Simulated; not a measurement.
# C2H3F2Si radical: an energy map over angle C1–C2–Si3 and dihedral C1–C2–Si3–F4, part 2 of 2

How does the energy of C2H3F2Si, SMILES [CH]=C[SiH](F)F, spin multiplicity 2 change over two coordinates at once? A grid of runs gives the map.

UHF/def2-SVP.

**7. Energy over the grid**

225 points were computed. Energies in kJ/mol, from the relaxed molecule at the same level:

| dihedral C1–C2–Si3–F4 (°) ↓, angle C1–C2–Si3 (°) → | 87.5 | 92.5 | 97.5 | 102.5 | 107.5 | 112.5 | 117.5 | 122.5 | 127.5 | 132.5 | 137.5 | 142.5 | 147.5 | 152.5 | 157.5 |
| --- | --- | --- | --- | --- | --- | --- | --- | --- | --- | --- | --- | --- | --- | --- | --- |
| 156 | 137 | 97 | 66 | 43 | 25 | 13 | 6 | 3 | 5 | 12 | 23 | 39 | 59 | 83 | 112 |
| 132 | 169 | 112 | 72 | 43 | 24 | 11 | 3 | 0 | 3 | 9 | 21 | 36 | 57 | 81 | 110 |
| 108 | 178 | 116 | 73 | 44 | 23 | 10 | 2 | 0 | 2 | 9 | 20 | 36 | 56 | 81 | 110 |
| 84 | 148 | 103 | 69 | 43 | 25 | 13 | 5 | 2 | 4 | 11 | 22 | 38 | 58 | 82 | 112 |
| 60 | 131 | 95 | 67 | 44 | 27 | 15 | 7 | 5 | 6 | 13 | 23 | 39 | 59 | 84 | 113 |
| 36 | 143 | 101 | 68 | 44 | 26 | 13 | 6 | 3 | 5 | 11 | 22 | 38 | 58 | 83 | 112 |
| 12 | 174 | 114 | 73 | 44 | 23 | 10 | 2 | 0 | 2 | 9 | 20 | 36 | 56 | 81 | 110 |
| −12 | 174 | 114 | 73 | 44 | 23 | 10 | 3 | 0 | 2 | 9 | 20 | 36 | 56 | 81 | 110 |
| −36 | 142 | 99 | 67 | 43 | 25 | 13 | 6 | 3 | 5 | 12 | 23 | 38 | 58 | 83 | 112 |
| −60 | 124 | 90 | 63 | 42 | 26 | 14 | 7 | 5 | 7 | 13 | 24 | 40 | 60 | 84 | 113 |
| −84 | 130 | 93 | 64 | 41 | 24 | 12 | 5 | 3 | 5 | 12 | 23 | 39 | 59 | 84 | 113 |
| −108 | 146 | 100 | 66 | 41 | 22 | 10 | 3 | 1 | 3 | 10 | 21 | 37 | 57 | 82 | 111 |
| −132 | 148 | 101 | 67 | 41 | 22 | 10 | 3 | 0 | 3 | 9 | 21 | 37 | 57 | 82 | 111 |
| −156 | 132 | 94 | 64 | 41 | 24 | 12 | 5 | 3 | 5 | 11 | 23 | 38 | 59 | 83 | 112 |
| −180 | 123 | 90 | 63 | 42 | 26 | 14 | 7 | 5 | 7 | 13 | 24 | 40 | 60 | 84 | 113 |

The dipole moment (D) at each point:

```
dihedral C1–C2–Si3–F4 (°) ↓, angle C1–C2–Si3 (°) →  87.5  92.5  97.5  102.5  107.5  112.5  117.5  122.5  127.5  132.5  137.5  142.5  147.5  152.5  157.5
                                               156  1.90  1.93  1.95   1.99   2.02   2.05   2.09   2.12   2.14   2.16   2.17   2.18   2.18   2.18   2.16
                                               132  1.75  1.80  1.84   1.88   1.91   1.95   1.98   2.01   2.03   2.06   2.08   2.10   2.11   2.12   2.13
                                               108  1.70  1.74  1.76   1.79   1.81   1.84   1.86   1.89   1.92   1.95   1.98   2.01   2.04   2.07   2.10
                                                84  1.79  1.77  1.76   1.75   1.76   1.77   1.78   1.81   1.84   1.87   1.91   1.95   1.99   2.03   2.07
                                                60  1.85  1.81  1.77   1.75   1.74   1.74   1.75   1.77   1.80   1.84   1.88   1.92   1.97   2.02   2.07
                                                36  1.80  1.78  1.76   1.75   1.75   1.76   1.77   1.80   1.83   1.86   1.90   1.94   1.98   2.02   2.07
                                                12  1.71  1.74  1.76   1.78   1.80   1.82   1.85   1.87   1.90   1.94   1.97   2.00   2.03   2.06   2.09
                                               −12  1.73  1.78  1.82   1.86   1.89   1.93   1.96   1.99   2.01   2.04   2.06   2.08   2.10   2.11   2.13
                                               −36  1.87  1.90  1.94   1.97   2.00   2.04   2.07   2.10   2.12   2.14   2.16   2.17   2.17   2.17   2.16
                                               −60  1.99  2.00  2.02   2.05   2.09   2.12   2.16   2.19   2.21   2.23   2.24   2.24   2.23   2.21   2.18
                                               −84  2.00  2.02  2.05   2.09   2.13   2.18   2.22   2.25   2.28   2.29   2.30   2.29   2.27   2.24   2.20
                                              −108  1.97  2.00  2.05   2.10   2.15   2.20   2.25   2.29   2.31   2.33   2.33   2.33   2.30   2.27   2.22
                                              −132  1.97  2.00  2.05   2.10   2.15   2.21   2.25   2.29   2.32   2.33   2.34   2.33   2.30   2.27   2.22
                                              −156  1.99  2.01  2.05   2.09   2.14   2.18   2.22   2.26   2.29   2.30   2.31   2.30   2.28   2.25   2.20
                                              −180  2.00  2.01  2.03   2.06   2.10   2.13   2.17   2.20   2.23   2.24   2.25   2.25   2.24   2.21   2.18
```

On the same grid, ⟨S²⟩ (ħ²):

| dihedral C1–C2–Si3–F4 (°) ↓, angle C1–C2–Si3 (°) → | 87.5 | 92.5 | 97.5 | 102.5 | 107.5 | 112.5 | 117.5 | 122.5 | 127.5 | 132.5 | 137.5 | 142.5 | 147.5 | 152.5 | 157.5 |
| --- | --- | --- | --- | --- | --- | --- | --- | --- | --- | --- | --- | --- | --- | --- | --- |
| 156 | 0.934 | 0.949 | 0.962 | 0.973 | 0.983 | 0.991 | 0.998 | 1.004 | 1.008 | 1.012 | 1.015 | 1.016 | 1.016 | 1.013 | 1.008 |
| 132 | 0.902 | 0.922 | 0.939 | 0.953 | 0.966 | 0.977 | 0.986 | 0.994 | 1.000 | 1.005 | 1.009 | 1.011 | 1.012 | 1.010 | 1.006 |
| 108 | 0.896 | 0.916 | 0.934 | 0.950 | 0.963 | 0.975 | 0.985 | 0.993 | 1.000 | 1.005 | 1.009 | 1.011 | 1.012 | 1.011 | 1.006 |
| 84 | 0.920 | 0.938 | 0.953 | 0.966 | 0.977 | 0.987 | 0.995 | 1.002 | 1.008 | 1.012 | 1.015 | 1.017 | 1.017 | 1.015 | 1.010 |
| 60 | 0.940 | 0.955 | 0.968 | 0.979 | 0.988 | 0.996 | 1.003 | 1.009 | 1.013 | 1.017 | 1.020 | 1.021 | 1.020 | 1.018 | 1.013 |
| 36 | 0.925 | 0.943 | 0.957 | 0.969 | 0.980 | 0.989 | 0.997 | 1.004 | 1.009 | 1.013 | 1.016 | 1.018 | 1.018 | 1.016 | 1.011 |
| 12 | 0.898 | 0.919 | 0.936 | 0.952 | 0.965 | 0.976 | 0.986 | 0.994 | 1.000 | 1.006 | 1.010 | 1.012 | 1.013 | 1.011 | 1.007 |
| −12 | 0.898 | 0.918 | 0.936 | 0.951 | 0.964 | 0.975 | 0.985 | 0.993 | 0.999 | 1.005 | 1.008 | 1.011 | 1.011 | 1.010 | 1.006 |
| −36 | 0.929 | 0.945 | 0.958 | 0.970 | 0.980 | 0.988 | 0.996 | 1.002 | 1.007 | 1.011 | 1.014 | 1.015 | 1.015 | 1.013 | 1.008 |
| −60 | 0.949 | 0.962 | 0.973 | 0.982 | 0.990 | 0.997 | 1.003 | 1.008 | 1.012 | 1.016 | 1.018 | 1.019 | 1.018 | 1.015 | 1.010 |
| −84 | 0.931 | 0.946 | 0.959 | 0.970 | 0.980 | 0.989 | 0.997 | 1.003 | 1.008 | 1.012 | 1.015 | 1.017 | 1.017 | 1.014 | 1.010 |
| −108 | 0.901 | 0.920 | 0.937 | 0.952 | 0.965 | 0.976 | 0.986 | 0.994 | 1.001 | 1.006 | 1.010 | 1.013 | 1.014 | 1.012 | 1.008 |
| −132 | 0.898 | 0.917 | 0.934 | 0.950 | 0.963 | 0.975 | 0.985 | 0.993 | 1.000 | 1.006 | 1.010 | 1.012 | 1.013 | 1.012 | 1.008 |
| −156 | 0.925 | 0.941 | 0.955 | 0.967 | 0.977 | 0.987 | 0.995 | 1.001 | 1.007 | 1.011 | 1.014 | 1.016 | 1.016 | 1.014 | 1.009 |
| −180 | 0.949 | 0.961 | 0.972 | 0.981 | 0.990 | 0.997 | 1.003 | 1.008 | 1.012 | 1.016 | 1.018 | 1.019 | 1.018 | 1.015 | 1.010 |


**8. What came out**

This closing draws on all 2 parts.

```
               quantity                                                                        value
           lowest point                                                 (122.5°, 108°), −0.37 kJ/mol
 highest computed point                                   (87.5°, 108°), 178 kJ/mol above the lowest
      dipole moment (D)   1.70 at (87.5°, 108°) to 2.34 at (137.5°, −132°); 1.89 at the lowest point
              ⟨S²⟩ (ħ²)  0.896 at (87.5°, 108°) to 1.021 at (142.5°, 60°); 0.993 at the lowest point
time for the whole task                                             9.3 min on 1 thread, shared host
```

The lowest computed point is at (122.5°, 108°), −0.37 kJ/mol from the relaxed molecule at the same level; the map holds 3 wells of about this depth. No other kind of well shows on this grid. The highest computed point, (87.5°, 108°), lies 178 kJ/mol above the lowest. On the interpolated surface the easiest way out of the lowest well to the well at (122.5°, 12°) passes a barrier of about 5.1 kJ/mol. Round the minimum the two coordinates are nearly uncoupled. Between some neighbouring points the energy changes steeply, from close contacts of the rigid frames or a change of state; the map doesn't tell which.
